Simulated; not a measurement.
# Ba2Al3C: a trial structure relaxed

Aim: relax Ba2Al3C from this start, LaAl3Pd2 type (P6/mmm, No. 191), and see where it ends.

Method: DFT r2SCAN, scalar-relativistic, plane waves, PAW.

1 further run of the same task is left out (set aside as unsound or not needed).

## Step 1: The structure to begin with

It takes space group P6/mmm (No. 191, hexagonal). The conventional cell has a = 5.777 Å, b = 5.777 Å, c = 4.433 Å, α = 90.00°, β = 90.00°, γ = 120.00°. Ba (site symmetry -6m2) has 6 Al at 2.77 Å and 3 C at 3.34 Å and 3 Ba at 3.34 Å in its first shell of neighbours. Al (site symmetry mmm) is surrounded by 4 Ba at 2.77 Å and 4 Al at 2.89 Å and 4 C at 3.64 Å. C (site symmetry 6/mmm) is surrounded by 6 Ba at 3.34 Å and 12 Al at 3.64 Å.

Coordinates:

```cif
data_structure
_symmetry_space_group_name_H-M 'P6/mmm'
_symmetry_Int_Tables_number 191
_cell_length_a 5.7765
_cell_length_b 5.7765
_cell_length_c 4.4326
_cell_angle_alpha 90.000
_cell_angle_beta 90.000
_cell_angle_gamma 120.000
_cell_volume 128.09
loop_
_atom_site_label
_atom_site_type_symbol
_atom_site_symmetry_multiplicity
_atom_site_Wyckoff_symbol
_atom_site_fract_x
_atom_site_fract_y
_atom_site_fract_z
_atom_site_occupancy
Ba1 Ba 2 c 0.33333 0.66667 0.00000 1
Al1 Al 3 g 0.50000 0.00000 0.50000 1
C1 C 1 a 0.00000 0.00000 0.00000 1
```

## Step 2: Quick check of gap, pressure and forces

Contents of input.yaml:

```yaml
crystal:
  lattice:
    - [5.7765126342, 0.0, 0.0]
    - [-2.888256317, 5.0026066865, 0.0]
    - [0.0, 0.0, 4.4325988497]
  atoms:
    - { symbol: Ba, position: [0.3333333333, 0.6666666667, 0.0] }
    - { symbol: Ba, position: [0.6666666667, 0.3333333333, 0.0] }
    - { symbol: Al, position: [0.5, 0.0, 0.5] }
    - { symbol: Al, position: [0.5, 0.5, 0.5] }
    - { symbol: Al, position: [0.0, 0.5, 0.5] }
    - { symbol: C, position: [0.0, 0.0, 0.0] }
basis:
  ecutwfc: 500
kpoints:
  mp_grid: { grid: [6, 6, 4] }
hamiltonian:
  xc: r2scan
scf:
  occupations: { method: gaussian, width: 0.1 }
  lower_state_search: "off"
output:
  forces: true
  stress: true
  eigenvalues: true
```

Launch:

```bash
$ dft run input.yaml --threads 1 --pin off --max-ram 2560MiB --backend cpu --events-out ev --progress --plain --runs-dir out
```

Standard output, cut to the lines that bear on the results:

```text
[...]
SCF converged after 8 iterations
Free energy (F): -13789.263198 eV
[...]
E sigma→0 (E₀):  -13789.256938 eV
Entropy (-TS):   -0.012521 eV (-2.087 meV/atom)
Fermi energy:    9.206572 eV
[...]
--- Forces (eV/Å), atoms counted from 1 ---
  atom   1  Ba    -0.00000000     0.00000000    -0.00000000
  atom   2  Ba     0.00000000    -0.00000000     0.00000000
  atom   3  Al     0.00000000    -0.00000000     0.00000000
  atom   4  Al     0.00000000    -0.00000000     0.00000000
  atom   5  Al     0.00000000    -0.00000000     0.00000000
  atom   6  C      0.00000000    -0.00000000     0.00000000
[...]
--- Stress (GPa, compression-positive) ---
        1.359146       0.000000       0.000000
        0.000000       1.359146      -0.000000
        0.000000      -0.000000      52.474205
  P = ⅓ Tr σ = 18.3975 GPa (183.975 kbar)
--- Band table (eV; the first three rows and the last of 21) ---
  k-point 0: bands = ["-19.7515", "-19.1244", "-5.6894", "-5.6894", "-5.3692", "-4.5627", "-3.8011", "-3.8011", "-0.1005", "1.8918", "5.2839", "7.1959", "7.1959", "7.8657", "7.8657", "8.0240", "8.0240", "9.3671", "10.2932", "10.5241", "10.5241", "11.9107", "11.9107"]
[...]
```

Wall time 13 s (1 thread of Arm Neoverse V1, shared host); peak memory 0.71 GiB.

Read-out: pressure 18.4 GPa, largest force 0.00 eV/Å, gap on this mesh none (metal). With stress or forces this large, a rough relaxation on a coarse mesh goes ahead of the careful one.

(Part 1 of 3 ends here.)
